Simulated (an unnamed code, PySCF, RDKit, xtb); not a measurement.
# Which structure has the formula GeSiNH2F3?

Task: start from the formula GeSiNH2F3, draw up candidate structures, narrow them down in stages, and characterise the one that lies lowest at 298.15 K.

The funnel: GFN2-xTB relaxations, single points with a density functional, relaxations at B3LYP/6-31G*, harmonic vibrations, and a last energy at a higher level. All values are calculated.

7 further runs of the same task are left out: 7 set aside as unsound or not needed.

### Step 1. Possible bonding patterns

A program enumerates the bonding patterns with one Lewis structure each (two rings at most, one unusual centre or charged pair), with their diastereomers. O–O, O–halogen and N–halogen bonds and N–N–N chains are not drawn. That gives 41 candidates.

c054 N[Si](F)(F)[Ge][F] (triplet); c083 F[Si][NH][GeH]([F])[F]; c102 F[SiH-][NH+]=[Ge]([F])[F]; c120 [F][GeH2][N]=[Si](F)F; c150 [NH]=[Ge@H-]([F])[Si+](F)F; c170 [F]/[Ge-]=[NH+]\[SiH](F)F; c173 F[Si](F)(F)[N]=[GeH2]; c192 [NH2][Ge]([F])([F])[Si]F (triplet); c309 [F]/[GeH]=[N]/[SiH](F)F; c346 F[Si](F)(F)[NH+]=[GeH-]; c368 N=[Si](F)[GeH]([F])[F]; c371 [F]/[GeH]=[N]\[SiH](F)F; c381 [NH]=[Ge]([F])[SiH](F)F; c412 F/[SiH]=[N]\[GeH]([F])[F]; c426 F[Si@@H]1[NH][Ge]1([F])[F]; c442 N=[Si-](F)(F)[GeH+][F]; c467 N[Si][Ge]([F])([F])[F] (triplet); c475 [F][Ge]([F])([F])[NH][SiH] (triplet); c477 [F][Ge-]1[NH2+][Si]1(F)F; c503 N[Si](F)=[Ge]([F])[F]; c516 F[Si][NH][GeH]([F])[F] (triplet); c531 [NH2][Ge]([F])([F])[Si]F; c558 [NH]=[Ge-]([F])([F])[SiH+]F; c568 N=[Si@H-](F)[Ge+]([F])[F]; c601 [NH2][Ge]([F])=[Si](F)F; c606 [F]/[GeH]=[NH+]/[Si-](F)F; c641 N=[SiH][Ge]([F])([F])[F]; c648 [NH]=[GeH][Si](F)(F)F; c660 F[SiH2][N]=[Ge]([F])[F]; c689 N[Si](F)(F)[Ge][F]; c692 [F][Ge-]1([F])([F])[NH+]=[SiH]1; c732 F/[SiH]=[N]/[GeH]([F])[F]; c737 [F]/[Ge-]=[NH+]/[SiH](F)F; c740 [F]/[GeH]=[NH+]\[Si-](F)F; c784 [F][Ge]([F])([F])[N]=[SiH2]; c809 N[Si][Ge]([F])([F])[F]; c827 [F][Ge@@H]1[NH][Si]1(F)F; c835 [NH2+]=[Ge-][Si](F)(F)F; c851 [F][Ge]([F])([F])[NH][SiH]; c895 F[Si-]1[NH2+][Ge]1([F])[F]; and 1 more.

Candidates are built by distance geometry, with a force field where one applies, in up to four conformers (letters a to d). 3 starts with atoms placed at random are added, to find patterns that the rules miss.

### Step 2. Cheap relaxation of all starts

All 92 starts are relaxed the same way. One of them, c426a (enumerated, embedded by distance geometry and UFF), in full:

start.xyz

```xyz
8
c426a
F     -1.121504     2.352657    -1.965347
F      0.495630     1.771910     1.538188
F      1.936090    -0.681220     0.543017
Ge     0.819518     0.642752     0.219888
N     -0.839252    -0.086311    -0.407738
Si    -0.203257     0.879047    -1.814749
H      0.085401    -0.021047    -2.939913
H     -0.605293    -1.052467    -0.601673
```

Command:

```
$ xtb start.xyz --gfn 2 --opt
```

What it wrote (excerpt; [...] marks lines left out):

```text
* xtb version 6.7.1
[...]
          :  # basis functions                  38          :
[...]
          :  # electrons                        36          :
[...]
          :  Hamiltonian                  GFN2-xTB          :
[...]
          :  net charge                          0          :
          :  unpaired electrons                  0          :
[...]
   *** convergence criteria satisfied after 16 iterations ***
[...]
   *** GEOMETRY OPTIMIZATION CONVERGED AFTER 102 ITERATIONS ***
[...]
   *** convergence criteria satisfied after 3 iterations ***
[...]
         ::                     SUMMARY                     ::
         :::::::::::::::::::::::::::::::::::::::::::::::::::::
         :: total energy             -22.059327897068 Eh    ::
         :: gradient norm              0.000786637272 Eh/a0 ::
         :: HOMO-LUMO gap              4.254678104639 eV    ::
         ::.................................................::
         :: SCC energy               -22.138820608133 Eh    ::
         :: -> isotropic ES            0.044620091323 Eh    ::
         :: -> anisotropic ES          0.001077957832 Eh    ::
         :: -> anisotropic XC         -0.002408815562 Eh    ::
         :: -> dispersion             -0.005485728124 Eh    ::
         :: repulsion energy           0.079492711065 Eh    ::
         :: add. restraining           0.000000000000 Eh    ::
         :: total charge              -0.000000000000 e     ::
         :::::::::::::::::::::::::::::::::::::::::::::::::::::
[...]
        18        2.0000           -0.4212191             -11.4620 (HOMO)
        19                         -0.2648625              -7.2073 (LUMO)
[...]
          | TOTAL ENERGY              -22.059327897068 Eh   |
          | GRADIENT NORM               0.000786637272 Eh/α |
          | HOMO-LUMO GAP               4.254678104639 eV   |
           -------------------------------------------------
[...]
```

### Step 3. What the search left

92 of the 92 relaxations converged; 41 ended on a minimum already found. 51 distinct structures remain, the lowest 22 here:

```csv
label,start,SMILES after,spin,energy (kcal/mol),note
c102a,drawn,[F][Ge][NH][SiH]([F])[F] ‡,singlet,0.0,bonds changed
c558a,drawn,[F][Ge][NH][SiH]([F])[F] ‡,singlet,1.0,bonds changed
c170a,drawn,[F][Ge][NH][SiH]([F])[F] ‡,singlet,1.0,
c170b,drawn,[F][Ge][NH][SiH]([F])[F] ‡,singlet,3.8,
c952a,drawn,[F][Si]([F])([F])[NH][GeH] ‡,singlet,22.6,bonds changed
c102b,drawn,[F][Ge][F].[NH][SiH][F] ‡,singlet,22.8,loosely bound
c952b,drawn,[F][Si]([F])([F])[NH][GeH] ‡,singlet,23.0,bonds changed
c827a,drawn,[F][Si]([F])([F])[NH][GeH] ‡,singlet,23.3,bonds changed
c568a,drawn,[F][Ge][F].[NH][SiH][F] ‡,singlet,23.4,fell apart
c346a,drawn,[F][Si]([F])([F])[NH][GeH] ‡,singlet,23.8,
c689a,drawn,[NH2][Si]([F])[Ge]([F])[F] ‡,singlet,24.3,bonds changed
c809a,drawn,[NH2][Si]([F])[Ge]([F])[F] ‡,singlet,24.6,bonds changed
c568c,drawn and random,[F][Ge][F].[NH][SiH][F] ‡,singlet,27.2,fell apart
c531b,drawn,[F][Ge]1[NH2][Si]1([F])[F] ‡,singlet,29.8,bonds changed
c835b,drawn,[NH2][Ge][Si]([F])([F])[F] ‡,singlet,34.8,
c531a,drawn,[NH2][Ge]([F])[Si]([F])[F] ‡,singlet,35.8,bonds changed
c442a,drawn,[F][GeH].[NH][Si]([F])[F] ‡,singlet,53.4,fell apart
c442c,drawn,[F][GeH].[NH][Si]([F])[F] ‡,singlet,54.7,fell apart
c732a,drawn and random,F/[SiH]=[N]/[GeH]([F])[F],singlet,58.6,
c173b,drawn,F[Si](F)(F)[N]=[GeH2],singlet,58.9,
c173a,drawn,F[Si](F)(F)[N]=[GeH2],singlet,58.9,
c067,random,[FH].[F][SiH][N][Ge][F] ‡,singlet,59.4,fell apart
```

‡ marks the bonded skeleton alone, with all bonds drawn single: no Lewis structure was assigned that passes a check against the bond lengths.

GFN2-xTB has no spin polarisation, so it can't rank spin states and is rough for open shells.

### Step 4. Screening with a density functional

A choice of the minima (the low ones first, few conformers of a pattern, up to a cap) and the lowest that fell apart get a single point at r2SCAN-D4/def2-SVP on the tight-binding geometry, and one at HF/STO-3G for comparison. The lowest singlets are also tried as triplets at the same geometry (label ending in t). Within 30 kcal/mol but not screened, among others: c170b, c827a, c346a. The first, c102a:

input.yaml

```yaml
crystal:
  periodic: [false, false, false]
  atoms:
    - {symbol: F, position_ang: [0.439427, 1.930572, 1.113472]}
    - {symbol: F, position_ang: [-0.495420, 2.420915, -1.148561]}
    - {symbol: F, position_ang: [-1.126765, -2.377223, -1.365881]}
    - {symbol: Ge, position_ang: [-1.491011, -0.600617, -1.606193]}
    - {symbol: "N", position_ang: [0.043547, -0.090442, -0.702072]}
    - {symbol: Si, position_ang: [0.592164, 1.505670, -0.417258]}
    - {symbol: H, position_ang: [1.917127, 1.839347, -0.870998]}
    - {symbol: H, position_ang: [0.612259, -0.832437, -0.318102]}
basis:
  gaussian: {orbitals: def2-SVP}
output: {orbitals: {seedname: orbitals}}
scf: {lower_state_search: off}
hamiltonian: {xc: r2scan, dispersion: d4}
```

Command:

```
$ dft run input.yaml --threads 2 --pin off --max-ram 4350MiB --events-out events.jsonl --progress --plain --runs-dir runs
```

What it wrote (excerpt; [...] marks lines left out):

```text
Warning: RAYON_NUM_THREADS=2 ignored (pool sized by the plan → 2); use --threads N
Functional definition: r2SCAN
  name "r2SCAN"
[...]
1279 factors; their error is unknown
[...]
mean field -74052.31430914 eV, -2721.3723563993 hartree, gradient 3.9e-6 eV, S^2 0.000000; 0 other end points of the search recorded, 0 dependent functions left out
reference -74052.31431872 eV, -2721.3723567514 hartree; 41, 41 occupied and 75, 75 virtual orbitals, 1279 factors
Total energy: -74052.36385963 eV, -2721.3741773465 hartree
Checks for a lower state left out: stability, starts, cluster_reference, orbital_swaps, neighbouring_geometries, increment
```

Wall time 1.2 s (2 threads of Intel Xeon 6975P-C (Granite Rapids), shared host).

Relative energies in kcal/mol, each column from its lowest structure that stays in one piece:

```csv
label,SMILES,spin,GFN2-xTB,HF/STO-3G,r2SCAN-D4/def2-SVP
c952a,[F][Si]([F])([F])[NH][GeH] ‡,singlet,22.6,5.5,0.0
c952b,[F][Si]([F])([F])[NH][GeH] ‡,singlet,23.0,4.3,0.4
c170a,[F][Ge][NH][SiH]([F])[F] ‡,singlet,1.0,0.1,3.4
c558a,[F][Ge][NH][SiH]([F])[F] ‡,singlet,1.0,0.0,3.4
c102a,[F][Ge][NH][SiH]([F])[F] ‡,singlet,0.0,2.7,3.5
c531b,[F][Ge]1[NH2][Si]1([F])[F] ‡,singlet,29.8,29.8,33.5
c809a,[NH2][Si]([F])[Ge]([F])[F] ‡,singlet,24.6,64.1,49.2
c952at,[F][Si]([F])([F])[NH][GeH] ‡,triplet,–,–,51.9
c689a,[NH2][Si]([F])[Ge]([F])[F] ‡,singlet,24.3,68.8,55.8
c102b,[F][Ge][F].[NH][SiH][F] ‡,singlet,22.8,102.0,61.9
c170at,[F][Ge][NH][SiH]([F])[F] ‡,triplet,–,–,80.1
c568a,[F][Ge][F].[NH][SiH][F] ‡,singlet,23.4,122.2,80.1
```

‡ marks the bonded skeleton alone, with all bonds drawn single: no Lewis structure was assigned that passes a check against the bond lengths.

Measured from c952a, GFN2-xTB misplaces c102b by 62 kcal/mol against r2SCAN-D4/def2-SVP, so minima dropped on its energies alone could hide the lowest isomer.

### Step 5. Patterns that tight binding lost

Some ordinary bonding patterns rearranged or fell apart under GFN2-xTB. Their starts are relaxed at r2SCAN-D4/def2-SVP instead (label ending in r). The first, c426ar:

input.yaml

```yaml
crystal:
  periodic: [false, false, false]
  atoms:
    - {symbol: F, position_ang: [-1.121504, 2.352657, -1.965347]}
    - {symbol: F, position_ang: [0.495630, 1.771910, 1.538188]}
    - {symbol: F, position_ang: [1.936090, -0.681220, 0.543017]}
    - {symbol: Ge, position_ang: [0.819518, 0.642752, 0.219888]}
    - {symbol: N, position_ang: [-0.839252, -0.086311, -0.407738]}
    - {symbol: Si, position_ang: [-0.203257, 0.879047, -1.814749]}
    - {symbol: H, position_ang: [0.085401, -0.021047, -2.939913]}
    - {symbol: H, position_ang: [-0.605293, -1.052467, -0.601673]}
basis:
  gaussian: {orbitals: def2-SVP}
hamiltonian: {xc: {name: r2SCAN}, dispersion: d4}
scf: {lower_state_search: off}
relax: {f_tol: 0.01}
output: {orbitals: {seedname: orbitals}}
```

Command:

```
$ dft run input.yaml --threads 2 --pin off --max-ram 4350MiB --events-out events.jsonl --progress --plain --runs-dir runs
```

What it wrote (excerpt; [...] marks lines left out):

```text
Warning: RAYON_NUM_THREADS=2 ignored (pool sized by the plan → 2); use --threads N
[...]
Functional definition: r2SCAN
  name "r2SCAN"
[...]
1279 factors; their error is unknown
[...]
mean field -74048.97406795 eV, -2721.2496047997 hartree, gradient 2.8e-6 eV, S^2 0.000000; 0 other end points of the search recorded, 0 dependent functions left out
[...]
reference -74048.97407714 eV, -2721.2496051374 hartree; 41, 41 occupied and 75, 75 virtual orbitals, 1279 factors
[...]
Atom 4 at    -0.604489    -0.209272    -0.512765 Å, force     0.000413    -0.001190    -0.001313 eV/Å
Atom 5 at    -0.209354     0.831000    -1.818690 Å, force     0.001342    -0.006121     0.001543 eV/Å
Atom 6 at     0.241272     0.329425    -3.140161 Å, force    -0.000835    -0.000776    -0.000096 eV/Å
Atom 7 at    -1.300548    -0.921281    -0.294207 Å, force     0.001386     0.001619    -0.000992 eV/Å
Dipole moment:    -0.249672    -0.230480    -0.517170 e Å
Checks for a lower state left out: stability, starts, cluster_reference, orbital_swaps, neighbouring_geometries, increment
```

Run time: 21 s. Hardware: 2 threads of Intel Xeon 6975P-C (Granite Rapids), shared host.

Energies at r2SCAN-D4/def2-SVP after that relaxation, from the lowest structure of the screen (which was not relaxed at this level):

```csv
label,SMILES,spin,energy (kcal/mol)
c426ar,F[Si@@H]1[NH][Ge]1([F])[F],singlet,52.8
c827ar,[F][Ge@@H]1[NH][Si]1(F)F,singlet,35.9
```

### Step 6. Third filter: density-functional geometries

5 candidates are relaxed at B3LYP/6-31G* (chosen among the lowest in one piece). The first, c952a:

input.yaml

```yaml
basis:
  gaussian:
    orbitals: 6-31G_st_-spherical.json
crystal:
  periodic: [false, false, false]
  atoms:
    - {symbol: F, position_ang: [0.459135, 2.220099, 0.855820]}
    - {symbol: F, position_ang: [2.055788, 0.301850, 0.566141]}
    - {symbol: F, position_ang: [-0.348510, -0.152666, 1.242969]}
    - {symbol: Ge, position_ang: [-1.450205, -0.557722, -1.698074]}
    - {symbol: N, position_ang: [0.005932, 0.521782, -1.289971]}
    - {symbol: Si, position_ang: [0.557914, 0.740391, 0.300903]}
    - {symbol: H, position_ang: [0.514333, 1.011208, -2.010600]}
    - {symbol: H, position_ang: [-1.295420, -0.229218, -3.298077]}
hamiltonian:
  xc: {name: B3LYP}
scf:
  lower_state_search: off
relax:
  f_tol: 0.003
```

The basis set 6-31G* is read from a file made from the Basis Set Exchange's data (not shown).

Command:

```
$ dft run input.yaml --threads 2 --pin off --max-ram 4350MiB --events-out events.jsonl --progress --plain --runs-dir runs
```

What it wrote (excerpt; [...] marks lines left out):

```text
Warning: RAYON_NUM_THREADS=2 ignored (pool sized by the plan → 2); use --threads N
[...]
Functional definition: B3LYP
  name "B3LYP"
[...]
1140 factors; integrals over basis functions are off by at most 3.9e-4 eV
[...]
mean field -74067.87763494 eV, -2721.9442980734 hartree, gradient 3.5e-6 eV, S^2 0.000000; 0 other end points of the search recorded, 0 dependent functions left out
[...]
Atom 4 at    -0.016539     0.505150    -1.250120 Å, force    -0.000961     0.000118    -0.000745 eV/Å
Atom 5 at     0.551675     0.729883     0.341923 Å, force    -0.000158     0.000360     0.000585 eV/Å
Atom 6 at     0.464177     1.007425    -1.990991 Å, force     0.000730    -0.000260    -0.000491 eV/Å
Atom 7 at    -1.253998    -0.193950    -3.324931 Å, force     0.000199     0.000848     0.000174 eV/Å
Dipole moment:    -0.050812     0.028785    -0.469034 e Å
Checks for a lower state left out: stability, starts, cluster_reference, orbital_swaps, neighbouring_geometries, increment
```

Run time: 21 s. Hardware: 2 threads of Intel Xeon 6975P-C (Granite Rapids), shared host.

Energy change by step (eV): 0.0000, -0.0365, -0.0505, -0.0523, -0.0526, -0.0526, -0.0527, -0.0527, -0.0528, -0.0528, -0.0528, -0.0528.

After the run. Bond lengths: Ge4–N5 1.883 Å, F1–Si6 1.594 Å, F2–Si6 1.594 Å, F3–Si6 1.590 Å, N5–Si6 1.705 Å, N5–H7 1.016 Å, Ge4–H8 1.617 Å. Angles: Ge4–N5–Si6 126.1°, F1–Si6–F2 105.9°, F1–Si6–F3 108.3°, F1–Si6–N5 112.8°, F2–Si6–F3 108.3°, F2–Si6–N5 112.8°, F3–Si6–N5 108.6°, Ge4–N5–H7 116.6°, Si6–N5–H7 117.3°, N5–Ge4–H8 91.5°.

### Step 7. Ranking at B3LYP/6-31G*

```csv
label,spin,r2SCAN-D4/def2-SVP (kcal/mol),"B3LYP/6-31G*, relaxed (kcal/mol)",time,note
c952b,singlet,0.4,0.0,47 s,same minimum as c952a
c952a,singlet,0.0,0.0,21 s,
c558a,singlet,3.4,3.8,24 s,same minimum as c170a
c170a,singlet,3.4,3.8,19 s,
c102a,singlet,3.5,4.0,24 s,
```

c952b: Bond lengths: Ge4–N5 1.883 Å, F1–Si6 1.590 Å, F2–Si6 1.594 Å, F3–Si6 1.594 Å, N5–Si6 1.705 Å, N5–H7 1.016 Å, Ge4–H8 1.617 Å. Angles: Ge4–N5–Si6 126.1°, F1–Si6–F2 108.3°, F1–Si6–F3 108.3°, F1–Si6–N5 108.6°, F2–Si6–F3 105.9°, F2–Si6–N5 112.8°, F3–Si6–N5 112.8°, Ge4–N5–H7 116.6°, Si6–N5–H7 117.3°, N5–Ge4–H8 91.5°.

c952a: Bond lengths: Ge4–N5 1.883 Å, F1–Si6 1.594 Å, F2–Si6 1.594 Å, F3–Si6 1.590 Å, N5–Si6 1.705 Å, N5–H7 1.016 Å, Ge4–H8 1.617 Å. Angles: Ge4–N5–Si6 126.1°, F1–Si6–F2 105.9°, F1–Si6–F3 108.3°, F1–Si6–N5 112.8°, F2–Si6–F3 108.3°, F2–Si6–N5 112.8°, F3–Si6–N5 108.6°, Ge4–N5–H7 116.6°, Si6–N5–H7 117.3°, N5–Ge4–H8 91.5°.

c558a: Bond lengths: F1–Ge4 1.780 Å, Ge4–N5 1.857 Å, F2–Si6 1.602 Å, F3–Si6 1.608 Å, N5–Si6 1.731 Å, N5–H7 1.018 Å, Si6–H8 1.467 Å. Angles: F1–Ge4–N5 92.1°, Ge4–N5–Si6 125.0°, F2–Si6–F3 106.4°, F2–Si6–N5 111.6°, F3–Si6–N5 105.9°, Ge4–N5–H7 118.0°, Si6–N5–H7 116.9°, F2–Si6–H8 109.1°, F3–Si6–H8 109.2°, N5–Si6–H8 114.2°.

c170a: Bond lengths: F1–Ge4 1.780 Å, Ge4–N5 1.857 Å, F2–Si6 1.602 Å, F3–Si6 1.608 Å, N5–Si6 1.731 Å, N5–H7 1.018 Å, Si6–H8 1.467 Å. Angles: F1–Ge4–N5 92.1°, Ge4–N5–Si6 125.0°, F2–Si6–F3 106.4°, F2–Si6–N5 111.6°, F3–Si6–N5 105.9°, Ge4–N5–H7 118.0°, Si6–N5–H7 116.9°, F2–Si6–H8 109.1°, F3–Si6–H8 109.2°, N5–Si6–H8 114.2°.

### Step 8. Harmonic analysis of the finalists

The lowest few in one piece go on as finalists. Harmonic vibrations at B3LYP/6-31G* test each finalist and give the zero-point energy and the thermal terms. The first, c952a:

input.yaml

```yaml
basis:
  gaussian:
    orbitals: 6-31G_st_-spherical.json
crystal:
  periodic: [false, false, false]
  atoms:
    - symbol: F
      position_ang: [0.479094, 2.251103, 0.814130]
    - symbol: F
      position_ang: [2.073235, 0.288700, 0.522366]
    - symbol: F
      position_ang: [-0.341290, -0.142092, 1.327082]
    - symbol: Ge
      position_ang: [-1.457389, -0.590495, -1.770349]
    - symbol: "N"
      position_ang: [-0.016539, 0.505150, -1.250120]
    - symbol: Si
      position_ang: [0.551675, 0.729883, 0.341923]
    - symbol: H
      position_ang: [0.464177, 1.007425, -1.990991]
    - symbol: H
      position_ang: [-1.253998, -0.193950, -3.324931]
hamiltonian:
  xc: {name: B3LYP}
scf:
  lower_state_search: off
phonons: {}
```

The basis set 6-31G* is read from a file made from the Basis Set Exchange's data (not shown).

Command:

```
$ dft run input.yaml --threads 2 --pin off --max-ram 4350MiB --events-out events.jsonl --progress --plain --runs-dir runs
```

What it wrote (excerpt; [...] marks lines left out):

```text
Warning: RAYON_NUM_THREADS=2 ignored (pool sized by the plan → 2); use --threads N
Functional definition: B3LYP
  name "B3LYP"
[...]
1141 factors; integrals over basis functions are off by at most 4.0e-4 eV
[...]
mean field -74067.93038915 eV, -2721.9462367549 hartree, gradient 1.9e-6 eV, S^2 0.000000; 0 other end points of the search recorded, 0 dependent functions left out
[...]
Atom 6 at     0.464177     1.007425    -1.990991 Å, force     0.000718    -0.000259    -0.000506 eV/Å
Atom 7 at    -1.253998    -0.193950    -3.324931 Å, force     0.000212     0.000850     0.000174 eV/Å
Dipole moment:    -0.050811     0.028785    -0.469033 e Å
Vibrations: 30.60 107.60 172.53 223.60 284.11 322.41 388.93 398.31 597.07 637.68 770.34 818.03 966.81 995.06 1009.84 1161.66 1849.42 3566.60 cm⁻¹, zero-point energy 0.886525 eV
Checks for a lower state left out: stability, starts, cluster_reference, orbital_swaps, neighbouring_geometries, increment
```

It took 86 s on 2 threads of Intel Xeon 6975P-C (Granite Rapids), shared host.

### Step 9. Thermal terms of the finalists

At 298.15 K and 1 atm, ideal gas, rigid rotor and harmonic oscillator:

```csv
label,SMILES,spin,point group,lowest mode (cm⁻¹),zero-point (kcal/mol),G − E (kcal/mol)
c952a,[F][Si]([F])([F])[NH][GeH] ‡,singlet,Cs,31,20.4,-1.1
c170a,[F][Ge][NH][SiH]([F])[F] ‡,singlet,C1,53,21.1,-0.8
c102a,[F][Ge][NH][SiH]([F])[F] ‡,singlet,C1,44,21.0,-1.2
```

Chiral structures get −RT ln 2 for their mirror image.

‡ marks the bonded skeleton alone, with all bonds drawn single: no Lewis structure was assigned that passes a check against the bond lengths.

### Step 10. Last filter: a higher level

Each finalist gets a single point at CCSD(T)/def2-SVP + MP2/def2-TZVPP - MP2/def2-SVP.

c952a, CCSD(T)/def2-SVP:

input.yaml

```yaml
crystal:
  periodic: [false, false, false]
  atoms:
    - {symbol: F, position_ang: [0.479094, 2.251103, 0.814130]}
    - {symbol: F, position_ang: [2.073235, 0.288700, 0.522366]}
    - {symbol: F, position_ang: [-0.341290, -0.142092, 1.327082]}
    - {symbol: Ge, position_ang: [-1.457389, -0.590495, -1.770349]}
    - {symbol: N, position_ang: [-0.016539, 0.505150, -1.250120]}
    - {symbol: Si, position_ang: [0.551675, 0.729883, 0.341923]}
    - {symbol: H, position_ang: [0.464177, 1.007425, -1.990991]}
    - {symbol: H, position_ang: [-1.253998, -0.193950, -3.324931]}
basis:
  gaussian:
    orbitals: def2-SVP
correlation:
  method: ccsd_t
  frozen_orbitals: {Ge: 9, Si: 5, F: 1, "N": 1, H: 0}
```

Command:

```
$ dft run input.yaml --threads 2 --pin off --max-ram 4350MiB --events-out events.jsonl --progress --plain --runs-dir runs
```

What it wrote (excerpt; [...] marks lines left out):

```text
Warning: RAYON_NUM_THREADS=2 ignored (pool sized by the plan → 2); use --threads N
Functional definition: HF
  name "HF"
[...]
1108 factors; integrals over basis functions are off by at most 1.3e-3 eV
[...]
mean field -73955.51419629 eV, -2717.8150178657 hartree, gradient 6.0e-7 eV, S^2 0.000000; 0 other end points of the search recorded, 0 dependent functions left out
18 core orbitals not correlated: weight in the atoms' cores, before any rotation towards them, 1.000 or more for the frozen orbitals, at most 0.000 for the correlated occupied ones
reference -73955.51419629 eV, -2717.8150178657 hartree; 23, 23 occupied and 75, 75 virtual orbitals, 1108 factors
second order -27.68422884 eV of doubles, -0.00000000 eV of singles
cycle   1  -27.36885170 eV  change    3.2e-1 eV  update   1.2e-1
[...]
cycle  10  -28.17730464 eV  change   -4.1e-5 eV  update   2.4e-5
perturbative correction -0.60416294 eV, -0.0222025787 hartree
Total energy: -73984.29566388 eV, -2718.8727172907 hartree
```

It took 12 s on 2 threads of Intel Xeon 6975P-C (Granite Rapids), shared host; peak memory 0.62 GiB.

[end of part 1 of 2]
